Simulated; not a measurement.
# SrTiO3 (tilted perovskite): relaxing cell and atoms

The task, for SrTiO3 (tilted perovskite): one run (relaxing cell and atoms).

Method: DFT PBE, scalar-relativistic, plane waves, PAW.

## 1. The structure to begin with

The structure is tetragonal, space group I4/mcm (No. 140). Conventional cell: a = 5.295 Å, b = 5.295 Å, c = 7.617 Å, α = 90.00°, β = 90.00°, γ = 90.00°. Around Sr (site symmetry -42m) lie 8 O at 2.48 to 2.65 Å. Ti (site symmetry 4/m) has 6 O at 1.89 to 1.90 Å as nearest neighbours. O (site symmetry 422) is surrounded by 2 Ti at 1.90 Å and 4 Sr at 2.65 Å. O (site symmetry m2m) is surrounded by 2 Ti at 1.89 Å and 2 Sr at 2.48 Å.

Structure file:

```
CELL_PARAMETERS angstrom
-2.64763 2.64763 3.80868
2.64763 -2.64763 3.80868
2.64763 2.64763 -3.80868
ATOMIC_POSITIONS crystal
Sr 0.75000 0.25000 0.50000
Sr 0.25000 0.75000 0.50000
Ti 0.00000 0.00000 0.00000
Ti 0.50000 0.50000 0.00000
O 0.25000 0.25000 0.00000
O 0.75000 0.75000 0.00000
O 0.78698 0.28698 0.07396
O 0.21302 0.71302 0.92604
O 0.28698 0.21302 0.50000
O 0.71302 0.78698 0.50000
```

## 2. Cell and atoms relaxed at 53.9 GPa

It takes the final geometry of an earlier run.

File input.yaml:

```yaml
crystal:
  lattice:
    - [-2.6476319368, 2.6476319368, 3.8086750127]
    - [2.6476319368, -2.6476319368, 3.8086750127]
    - [2.6476319368, 2.6476319368, -3.8086750127]
  atoms:
    - { symbol: Sr, position: [0.75, 0.25, 0.5] }
    - { symbol: Sr, position: [0.25, 0.75, 0.5] }
    - { symbol: Ti, position: [0.0, 0.0, 0.0] }
    - { symbol: Ti, position: [0.5, 0.5, 0.0] }
    - { symbol: O, position: [0.25, 0.25, 0.0] }
    - { symbol: O, position: [0.75, 0.75, 0.0] }
    - { symbol: O, position: [0.786978941, 0.286978941, 0.073957882] }
    - { symbol: O, position: [0.213021059, 0.713021059, 0.926042118] }
    - { symbol: O, position: [0.286978941, 0.213021059, 0.5] }
    - { symbol: O, position: [0.713021059, 0.786978941, 0.5] }
scf:
  occupations: { method: fixed }
output:
  forces: true
  stress: true
  eigenvalues: true
hamiltonian:
  xc: pbe
basis:
  ecutwfc: 560
kpoints:
  mp_grid: { grid: [6, 6, 6] }
relax:
  f_tol: 0.003
  max_steps: 60
  cell: { stress_tol: 0.03, p_target: 53.9 }
```

Launch:

```
$ dft run input.yaml --threads 2 --pin off --max-ram 6144MiB --backend cpu --events-out ev --progress --plain --runs-dir out
```

The program printed:

```text
Warning: RAYON_NUM_THREADS=2 ignored (pool sized by the plan → 2); use --threads N
Engine: dft, x86_64-unknown-linux-gnu
Pseudopotentials: kind: paw
Pseudopotential: Sr, paw, valence charge 10, recommended cutoff 420 eV (normal), Sr.paw
Pseudopotential: Ti, paw, valence charge 12, recommended cutoff 420 eV (normal), Ti.paw
Pseudopotential: O, paw, valence charge 6, recommended cutoff 420 eV (normal), O.paw
Functional definition: PBE
  parameter kappa = 0.804
  parameter beta = 0.06672455060314922
  exchange = pbe_x(kappa = kappa, mu = beta*pi^2/3)
  correlation = pbe_c(beta = beta)
Crystal: 10 atoms, lattice volume = 106.795 Å³
Basis set: ecut = 560 eV, 3215 PW (Γ), exchange–correlation on 90×90×90 points (8 copies of the dense FFT grid, shifted against one another)
Bands: 50, of which v1, the nominal top of the filled ones, is band 40 counted from 1 (39 counted from 0)
Symmetry: 16 space group operations
Space group: I4/mcm (ITA 140), of the structure as read, at distance tolerance 4.7e-5 Å
k-points: 30 of 216
Non-local potential: Sr, projectors of the file, l = 0: 3, l = 1: 2, l = 2: 2
Non-local potential: Ti, projectors of the file, l = 0: 3, l = 1: 2, l = 2: 3, l = 3: 1
Non-local potential: O, projectors of the file, l = 0: 2, l = 1: 2, l = 2: 1
PAW form: soft (Blöchl's): semilocal exchange-correlation on the pseudo side does not see the compensation charge
PAW one-centre angular grid: Sr, 110 points (default); XC on 64 Gauss nodes
PAW one-centre angular grid: Ti, 590 points (default); XC on 64 Gauss nodes
PAW one-centre angular grid: O, 110 points (default); XC on 64 Gauss nodes
Initial density: superposition of atomic densities (neutral atoms: chi_scale 0, normalization atom), corrected by the library's trained network
Initial wavefunctions: pseudopotential atomic-orbital guess
Functional: x = pbe(κ = 0.804, μ = 0.2195149727645171), c = pbe(β = 0.06672455060314922)
SCF iter   1: F=—  HF=-15507.808063 eV  |F-HF|=—  |Δ(HF+E_count)|=         —  Δρ=2.22e-3  dr2=2.33e-3  ethr=1.77e-3  ⟨swp⟩=4.9  Hψ=6143  notcnv=0  defer=199
preconditioner: auto → Resta (q_TF=auto, 2.600 Å⁻¹)  ε∞=5.7  [insulator: Δε(μ)=2.330 eV  Ē_g=12.778 eV  n_scr=26 (ndim 8)  ℏωp=27.8 eV  f_vac=0.000  ε∞_Penn≈5.7]
SCF iter   2: F=—  HF=-15507.808128 eV  |F-HF|=—  |Δ(HF+E_count)|=   6.58e-5  Δρ=1.08e-3  dr2=3.43e-4  ethr=2.91e-6  ⟨swp⟩=3.4  Hψ=3130  notcnv=0  defer=237
SCF iter   3: F=—  HF=-15507.808352 eV  |F-HF|=—  |Δ(HF+E_count)|=   2.24e-4  Δρ=3.95e-4  dr2=1.31e-4  ethr=4.28e-7  ⟨swp⟩=2.0  Hψ=2367  notcnv=0  defer=237
SCF iter   4: F=—  HF=-15507.808345 eV  |F-HF|=—  |Δ(HF+E_count)|=   7.15e-6  Δρ=1.43e-4  dr2=1.49e-5  ethr=1.64e-7  ⟨swp⟩=2.0  Hψ=2014  notcnv=0  defer=219
SCF iter   5: F=—  HF=-15507.808467 eV  |F-HF|=—  |Δ(HF+E_count)|=   1.22e-4  Δρ=3.86e-5  dr2=1.35e-6  ethr=1.86e-8  ⟨swp⟩=2.0  Hψ=2017  notcnv=0  defer=162
SCF iter   6: F=—  HF=-15507.808467 eV  |F-HF|=—  |Δ(HF+E_count)|=   1.13e-7  Δρ=1.27e-5  dr2=1.45e-7  ethr=1.68e-9  ⟨swp⟩=2.4  Hψ=2484  notcnv=0  defer=163
SCF iter   7: F=-15507.808467 eV  HF=-15507.808467 eV  |F-HF|=6.82e-9  |Δ(HF+E_count)|=   2.09e-8  Δρ=4.78e-6  dr2=1.79e-8  ethr=1.25e-10  ⟨swp⟩=15.2  Hψ=8723  notcnv=0
SCF 1 converged in 7 iterations: F = -15507.808467 eV  dr2 = 1.79e-8
relax step   1: F+E_penalty+E_count = -15507.80846724 eV  Δ(F+E_penalty+E_count) = +0.000e0 eV  max|allowed force component| = 2.033e-5 eV/Å  Δτ_max = 0.0000 Å  P = +29.003 GPa  Ω = 106.795 Å³  (7 SCF iters, dr2 threshold 1.00e-7 eV, accepted)
Crystal: 10 atoms, lattice volume = 96.941 Å³
Basis set: ecut = 560 eV, 2879 PW (Γ), exchange–correlation on 90×90×90 points (8 copies of the dense FFT grid, shifted against one another)
Initial density: handed on by an earlier stage of this run
Initial wavefunctions: those handed on with the density
iter 1 solved again at ethr=2.30e-4 eV; its pass at ethr=3.10e-3 eV (dr2=1.84e-1 eV) is discarded
SCF iter   1: F=—  HF=-15505.133055 eV  |F-HF|=—  |Δ(HF+E_count)|=         —  Δρ=1.65e-2  dr2=1.87e-1  ethr=2.30e-4  ⟨swp⟩=1.8  Hψ=5959  notcnv=0  defer=180
preconditioner: auto → Resta (q_TF=auto, 2.642 Å⁻¹)  ε∞=4.1  [insulator: Δε(μ)=2.682 eV  Ē_g=18.555 eV  n_scr=26 (ndim 8)  ℏωp=32.9 eV  f_vac=0.000  ε∞_Penn≈4.1]
SCF iter   2: F=—  HF=-15505.093859 eV  |F-HF|=—  |Δ(HF+E_count)|=   3.92e-2  Δρ=6.18e-3  dr2=2.91e-2  ethr=2.30e-4  ⟨swp⟩=2.2  Hψ=2375  notcnv=0  defer=226
SCF iter   3: F=—  HF=-15505.090346 eV  |F-HF|=—  |Δ(HF+E_count)|=   3.51e-3  Δρ=2.90e-3  dr2=5.52e-3  ethr=3.64e-5  ⟨swp⟩=2.8  Hψ=2054  notcnv=0  defer=232
SCF iter   4: F=—  HF=-15505.090731 eV  |F-HF|=—  |Δ(HF+E_count)|=   3.84e-4  Δρ=1.30e-3  dr2=1.21e-3  ethr=6.90e-6  ⟨swp⟩=2.5  Hψ=2142  notcnv=0  defer=237
SCF iter   5: F=—  HF=-15505.090909 eV  |F-HF|=—  |Δ(HF+E_count)|=   1.78e-4  Δρ=2.78e-4  dr2=5.96e-5  ethr=1.51e-6  ⟨swp⟩=2.8  Hψ=2488  notcnv=0  defer=237
SCF iter   6: F=—  HF=-15505.091055 eV  |F-HF|=—  |Δ(HF+E_count)|=   1.46e-4  Δρ=1.19e-4  dr2=1.04e-5  ethr=7.45e-8  ⟨swp⟩=2.0  Hψ=2342  notcnv=0  defer=117
SCF iter   7: F=-15505.091054 eV  HF=-15505.091054 eV  |F-HF|=1.91e-7  |Δ(HF+E_count)|=   8.47e-7  Δρ=1.53e-5  dr2=1.50e-7  ethr=1.25e-9  ⟨swp⟩=15.1  Hψ=10023  notcnv=0
SCF 2 converged in 7 iterations: F = -15505.091054 eV  dr2 = 1.50e-7
relax step   2: F+E_penalty+E_count = -15505.09105398 eV  Δ(F+E_penalty+E_count) = +2.717e0 eV  max|allowed force component| = 3.430e-2 eV/Å  Δτ_max = 0.0477 Å  P = +62.108 GPa  Ω = 96.941 Å³  energy of the carried Pulay correction = +2.332e-3 eV  (7 SCF iters, dr2 threshold 1.00e-6 eV, accepted)
Crystal: 10 atoms, lattice volume = 99.152 Å³
Basis set: ecut = 560 eV, 2979 PW (Γ), exchange–correlation on 90×90×90 points (8 copies of the dense FFT grid, shifted against one another)
iter 1 solved again at ethr=1.49e-5 eV; its pass at ethr=3.10e-3 eV (dr2=1.19e-2 eV) is discarded
SCF iter   1: F=—  HF=-15505.887860 eV  |F-HF|=—  |Δ(HF+E_count)|=         —  Δρ=4.20e-3  dr2=1.25e-2  ethr=1.49e-5  ⟨swp⟩=2.0  Hψ=6775  notcnv=0  defer=224
preconditioner: auto → Resta (q_TF=auto, 2.632 Å⁻¹)  ε∞=4.1  [insulator: Δε(μ)=2.492 eV  Ē_g=18.367 eV  n_scr=26 (ndim 8)  ℏωp=32.5 eV  f_vac=0.000  ε∞_Penn≈4.1]
SCF iter   2: F=—  HF=-15505.885080 eV  |F-HF|=—  |Δ(HF+E_count)|=   2.78e-3  Δρ=1.50e-3  dr2=1.87e-3  ethr=1.49e-5  ⟨swp⟩=2.1  Hψ=2363  notcnv=0  defer=237
SCF iter   3: F=—  HF=-15505.884827 eV  |F-HF|=—  |Δ(HF+E_count)|=   2.52e-4  Δρ=6.71e-4  dr2=3.14e-4  ethr=2.34e-6  ⟨swp⟩=2.0  Hψ=1989  notcnv=0  defer=237
SCF iter   4: F=—  HF=-15505.884955 eV  |F-HF|=—  |Δ(HF+E_count)|=   1.28e-4  Δρ=3.16e-4  dr2=7.56e-5  ethr=3.92e-7  ⟨swp⟩=2.2  Hψ=2160  notcnv=0  defer=117
SCF iter   5: F=—  HF=-15505.884966 eV  |F-HF|=—  |Δ(HF+E_count)|=   1.04e-5  Δρ=7.02e-5  dr2=4.09e-6  ethr=9.44e-8  ⟨swp⟩=2.5  Hψ=2152  notcnv=0  defer=170
SCF iter   6: F=-15505.884968 eV  HF=-15505.884968 eV  |F-HF|=3.17e-8  |Δ(HF+E_count)|=   1.73e-6  Δρ=7.80e-6  dr2=5.37e-8  ethr=1.25e-9  ⟨swp⟩=15.7  Hψ=9352  notcnv=0
SCF 3 converged in 6 iterations: F = -15505.884968 eV  dr2 = 5.37e-8
relax step   3: F+E_penalty+E_count = -15505.88496756 eV  Δ(F+E_penalty+E_count) = -7.939e-1 eV  max|allowed force component| = 2.362e-2 eV/Å  Δτ_max = 0.0058 Å  P = +53.253 GPa  Ω = 99.152 Å³  energy of the carried Pulay correction = +1.776e-3 eV  (6 SCF iters, dr2 threshold 1.00e-6 eV, accepted)
[... 9 lines left out ...]
relax step   4: F+E_penalty+E_count = -15505.86876024 eV  Δ(F+E_penalty+E_count) = +1.621e-2 eV  max|allowed force component| = 4.261e-5 eV/Å  Δτ_max = 0.0121 Å  P = +53.299 GPa  Ω = 99.099 Å³  energy of the carried Pulay correction = +1.789e-3 eV  (5 SCF iters, dr2 threshold 1.00e-6 eV, accepted)
[... 8 lines left out ...]
relax step   5: F+E_penalty+E_count = -15505.80974177 eV  Δ(F+E_penalty+E_count) = +5.902e-2 eV  max|allowed force component| = 4.950e-3 eV/Å  Δτ_max = 0.0075 Å  P = +53.877 GPa  Ω = 98.921 Å³  energy of the carried Pulay correction = +1.833e-3 eV  (4 SCF iters, dr2 threshold 1.00e-6 eV, accepted)
[... 8 lines left out ...]
relax step   6: F+E_penalty+E_count = -15505.80644640 eV  Δ(F+E_penalty+E_count) = +3.295e-3 eV  max|allowed force component| = 1.578e-4 eV/Å  Δτ_max = 0.0007 Å  P = +53.899 GPa  Ω = 98.910 Å³  energy of the carried Pulay correction = +1.836e-3 eV  (4 SCF iters, dr2 threshold 2.50e-7 eV, accepted)
Initial wavefunctions: pseudopotential atomic-orbital guess (no wavefunctions were taken with the density)
iter 1 solved again at ethr=2.57e-7 eV; its pass at ethr=3.10e-3 eV (dr2=2.06e-4 eV) is discarded
SCF iter   1: F=—  HF=-15505.804348 eV  |F-HF|=—  |Δ(HF+E_count)|=         —  Δρ=1.24e-4  dr2=1.40e-6  ethr=2.57e-7  ⟨swp⟩=4.0  Hψ=9841  notcnv=0  defer=236
preconditioner: auto → Resta (q_TF=auto, 2.633 Å⁻¹)  ε∞=4.1  [insulator: Δε(μ)=2.544 eV  Ē_g=18.374 eV  n_scr=26 (ndim 8)  ℏωp=32.5 eV  f_vac=0.000  ε∞_Penn≈4.1]
SCF iter   2: F=—  HF=-15505.804497 eV  |F-HF|=—  |Δ(HF+E_count)|=   1.49e-4  Δρ=6.54e-5  dr2=4.09e-7  ethr=1.75e-9  ⟨swp⟩=2.0  Hψ=2314  notcnv=0  defer=214
SCF iter   3: F=—  HF=-15505.804498 eV  |F-HF|=—  |Δ(HF+E_count)|=   1.56e-6  Δρ=8.09e-6  dr2=6.35e-8  ethr=5.11e-10  ⟨swp⟩=2.0  Hψ=2296  notcnv=0  defer=214
SCF iter   4: F=—  HF=-15505.804498 eV  |F-HF|=—  |Δ(HF+E_count)|=   1.00e-8  Δρ=2.44e-6  dr2=3.63e-9  ethr=7.93e-11  ⟨swp⟩=2.3  Hψ=2331  notcnv=0  defer=214
SCF iter   5: F=—  HF=-15505.804498 eV  |F-HF|=—  |Δ(HF+E_count)|=  6.29e-10  Δρ=1.58e-6  dr2=1.72e-9  ethr=4.54e-12  ⟨swp⟩=2.0  Hψ=2296  notcnv=0  defer=214
SCF iter   6: F=—  HF=-15505.804498 eV  |F-HF|=—  |Δ(HF+E_count)|=  3.60e-10  Δρ=5.22e-7  dr2=2.29e-10  ethr=2.14e-12  ⟨swp⟩=2.0  Hψ=1928  notcnv=0  defer=214
SCF iter   7: F=—  HF=-15505.804498 eV  |F-HF|=—  |Δ(HF+E_count)|=  1.46e-11  Δρ=2.85e-7  dr2=6.03e-11  ethr=1.00e-12  ⟨swp⟩=2.0  Hψ=1805  notcnv=0  defer=214
SCF iter   8: F=-15505.804498 eV  HF=-15505.804498 eV  |F-HF|=3.64e-12  |Δ(HF+E_count)|=  7.28e-12  Δρ=6.12e-8  dr2=2.88e-12  ethr=1.00e-12  ⟨swp⟩=15.8  Hψ=8916  notcnv=0
SCF 7 converged in 8 iterations: F = -15505.804498 eV  dr2 = 2.88e-12
relax step   7: F+E_penalty+E_count = -15505.80449831 eV  Δ(F+E_penalty+E_count) = +1.948e-3 eV  max|allowed force component| = 2.632e-4 eV/Å  Δτ_max = 0.0000 Å  P = +53.903 GPa  Ω = 98.910 Å³  stress off target by 4.08e-3 GPa  SCF on the basis re-selected at this cell (its energy is not comparable with the rows above)  (8 SCF iters)
basis re-selected at this cell: Δ(F+E_penalty+E_count) = +1.948e-3 eV, ΔP = +0.004 GPa vs the last step (what re-selecting the basis moved, of the pressure what is left beyond the Pulay correction that the steps carried, after the strain that the cell walked since its last selection, with what the two solves' SCF thresholds leave and, on support functions, any second-order correction that the steps lacked; it is no measure of the basis error at this ecutwfc). This SCF's stress stands 4.08e-3 GPa from its target on what of the cell is left free (relax.cell.stress_tol is 3.00e-2 GPa) and its largest allowed force component is 2.63e-4 eV/Å (relax.f_tol is 3.00e-3 eV/Å): within both
SCF converged after 8 iterations
Free energy (F): -15505.804498 eV
Harris-Foulkes:  -15505.804498 eV  (|F-HF|=3.64e-12)
Internal energy: -15505.804498 eV  (E = F + TS)
E sigma→0 (E₀):  -15505.804498 eV
Fermi energy:    12.506386 eV
--- Per-component energies (eV) ---
  E_band       = -183.260791
  E_kinetic    = 2145.827318
  E_local      = -4232.411071  (includes V_loc(G=0)·N_el)
  E_nonlocal   = 702.200236
  E_hartree    = 1499.995392
  E_xc         = -1005.497508
  E_vxc        = -1161.711266  (∫ρ·V_xc dr)
  E_paw        = -8434.258583  (= ΣΔE_a)
  E_vpaw       = -637.160457  (= ΣTr[D̂ρ^β])
  E_aug_tail   = 0.003761  (compensation charges beyond the density's cutoff)
  E_ewald      = -6181.664042
  E_smearing   = -0.000000  (= −TS)
  E_closure    = -0.000000  (closes the sum)
  Σ components = -15505.804498   (vs F -15505.804498, Δ=0.00e0)
--- Forces (eV/Å), atoms counted from 1 ---
  atom   1  Sr     0.00000000     0.00000000     0.00000000
  atom   2  Sr     0.00000000     0.00000000     0.00000000
  atom   3  Ti    -0.00000000     0.00000000     0.00000000
  atom   4  Ti    -0.00000000    -0.00000000    -0.00000000
  atom   5  O      0.00000000     0.00000000     0.00000000
  atom   6  O     -0.00000000     0.00000000     0.00000000
  atom   7  O      0.00026318     0.00026318     0.00000000
  atom   8  O     -0.00026318    -0.00026318     0.00000000
  atom   9  O     -0.00026318     0.00026318     0.00000000
  atom  10  O      0.00026318    -0.00026318     0.00000000
  max |Σ_I F_I| component: 3.51e-17 eV/Å
--- Stress (GPa, compression-positive) ---
       53.902649       0.000000      -0.000000
        0.000000      53.902649       0.000000
        0.000000       0.000000      53.904080
  P = ⅓ Tr σ = 53.9031 GPa (539.031 kbar)
--- Band table (eV; the first three rows and the last of 30) ---
  k-point 0: bands = ["-42.9684", "-42.9570", "-19.5289", "-19.5289", "-19.4906", "-19.3745", "-19.3745", "-19.3707", "-19.1101", "-18.9420", "-5.2386", "-4.7149", "-4.2535", "-3.5810", "-3.5810", "-3.5367", "-1.8323", "-1.8323", "-1.2922", "-1.1384", "-1.0314", "-1.0314", "7.8957", "7.9239", "8.0576", "8.6289", "8.8583", "8.8583", "9.9756", "10.0228", "10.0228", "11.1253", "11.3179", "11.3179", "11.9102", "12.3709", "12.3709", "12.4969", "12.4969", "12.5064", "15.0503", "15.0503", "15.1581", "17.5119", "18.2012", "18.2012", "18.3537", "18.3670", "19.2031", "19.7831"]
  k-point 1: bands = ["-42.9673", "-42.9580", "-19.5335", "-19.4934", "-19.4876", "-19.4611", "-19.3725", "-19.3686", "-19.0463", "-18.9546", "-5.3033", "-4.6352", "-4.2316", "-3.8772", "-3.7683", "-3.6940", "-1.6449", "-1.4823", "-1.2675", "-1.0269", "-0.8945", "-0.8215", "7.8707", "7.9920", "8.4885", "8.6703", "8.7454", "8.9395", "9.5005", "9.8744", "9.9620", "10.7389", "10.7731", "10.9642", "11.6289", "12.0501", "12.0709", "12.2971", "12.3193", "12.4508", "15.0704", "15.6994", "15.8428", "17.6537", "17.9260", "18.1425", "18.5354", "18.7503", "19.5140", "20.3118"]
  k-point 2: bands = ["-42.9651", "-42.9601", "-19.5954", "-19.5364", "-19.4991", "-19.4035", "-19.3685", "-19.3644", "-18.9797", "-18.9622", "-5.5640", "-4.4900", "-4.4253", "-4.1257", "-4.0932", "-3.6915", "-1.2402", "-1.2123", "-1.0010", "-0.9071", "-0.4853", "-0.4167", "7.7285", "7.7891", "7.9745", "8.3102", "9.1326", "9.2356", "9.6160", "9.6564", "10.0938", "10.2341", "10.3292", "10.4338", "10.4903", "11.3857", "11.6695", "12.1058", "12.1100", "12.4674", "15.1259", "16.7944", "16.8940", "17.3580", "17.4969", "18.0315", "18.5800", "20.0780", "20.5846", "20.6072"]
  k-point 29: bands = ["-42.9655", "-42.9597", "-19.6167", "-19.5380", "-19.5380", "-19.3680", "-19.3680", "-19.3545", "-18.9902", "-18.9300", "-5.8907", "-4.5844", "-4.2116", "-4.0974", "-4.0974", "-3.5436", "-1.1575", "-1.1575", "-1.0472", "-0.7141", "-0.7141", "-0.0832", "7.1559", "7.8996", "7.9388", "7.9622", "9.1420", "9.1420", "9.6457", "9.6457", "9.9924", "10.1329", "10.1329", "10.4719", "11.1231", "11.2058", "11.2058", "12.2496", "12.2496", "12.4503", "15.3292", "17.0696", "17.0696", "17.3724", "17.6134", "17.6134", "19.0140", "19.4446", "20.2649", "20.8543"]
--- Relaxed structure (6 steps of the walk, 6 accepted, 1 SCFs on fresh bases) ---
  F+E_penalty+E_count = -15505.80449831 eV   max|allowed force component| = 2.632e-4 eV/Å   (the final SCF, on the basis selected at the relaxed cell)
  cell:  # Å, volume = 98.9105 Å³
    - [-2.5718690387415633, 2.5718690387415633, 3.7383907877094784]
    - [2.5718690387415633, -2.5718690387415633, 3.7383907877094784]
    - [2.5718690387415633, 2.5718690387415633, -3.7383907877094784]
  atoms:
    - { symbol: Sr, position: [0.75, 0.24999999999999997, 0.5] }
    - { symbol: Sr, position: [0.24999999999999997, 0.75, 0.5] }
    - { symbol: Ti, position: [4.552062408664604e-34, 3.275990616115277e-20, 3.2759906161153223e-20] }
    - { symbol: Ti, position: [0.49999999999999994, 0.49999999999999994, 3.275990616115235e-20] }
    - { symbol: O, position: [0.24999999999999997, 0.24999999999999997, 3.2759906161152724e-20] }
    - { symbol: O, position: [0.75, 0.75, 3.2759906161152573e-20] }
    - { symbol: O, position: [0.7952979262199221, 0.2952979262199221, 0.09059585243984433] }
    - { symbol: O, position: [0.20470207378007788, 0.7047020737800779, 0.9094041475601558] }
    - { symbol: O, position: [0.2952979262199221, 0.20470207378007788, 0.5] }
    - { symbol: O, position: [0.7047020737800778, 0.795297926219922, 0.5] }
```

Run time: 56 s. Hardware: 2 threads of AMD EPYC 7R43 (Zen 3), shared host; peak memory 0.63 GiB.

Relaxation path:

```
step  energy from step 1 (eV/cell)  largest force component (eV/Å)  pressure (GPa)  volume (Å³)
   1                        0.0000                          0.0000           29.00       106.79
   2                        2.7174                          0.0343           62.11        96.94
   3                        1.9235                          0.0236           53.25        99.15
   4                        1.9397                          0.0000           53.30        99.10
   5                        1.9987                          0.0050           53.88        98.92
   6                        2.0020                          0.0002           53.90        98.91
   7                        2.0040                          0.0003           53.90        98.91
```

Step 1 is the start. Step 7 repeats the geometry before it on a plane-wave basis chosen anew for that cell, so its energy need not be comparable with the rows above.

Lengths and angles in the start's conventional setting:

«Before» is this run's own start.

|  | before | after | change |
| --- | --- | --- | --- |
| a (Å) | 5.295 | 5.144 | -2.9 % |
| b (Å) | 5.295 | 5.144 | -2.9 % |
| c (Å) | 7.617 | 7.477 | -1.8 % |
| volume (Å³/atom) | 10.68 | 9.89 | -7.4 % |
| shortest distance (Å) | 1.893 | 1.848 | -2.3 % |
| space group (0.01 Å) | I4/mcm | I4/mcm | same |

Forces and stress were held to the start's 16 operations: a distortion of lower symmetry was not tested.

## 3. The runs side by side

```
step  volume (Å³/atom)  pressure (GPa)  energy (eV)  gap on the mesh (eV)  time
   2              9.89            53.9   -15505.804                  2.54  56 s
```

What this shows: The values hold for the settings typed; their convergence was not tested in this session.

The gaps are Kohn-Sham values of a semilocal functional, not quasiparticle or optical gaps. Such gaps usually fall short of the measured ones.
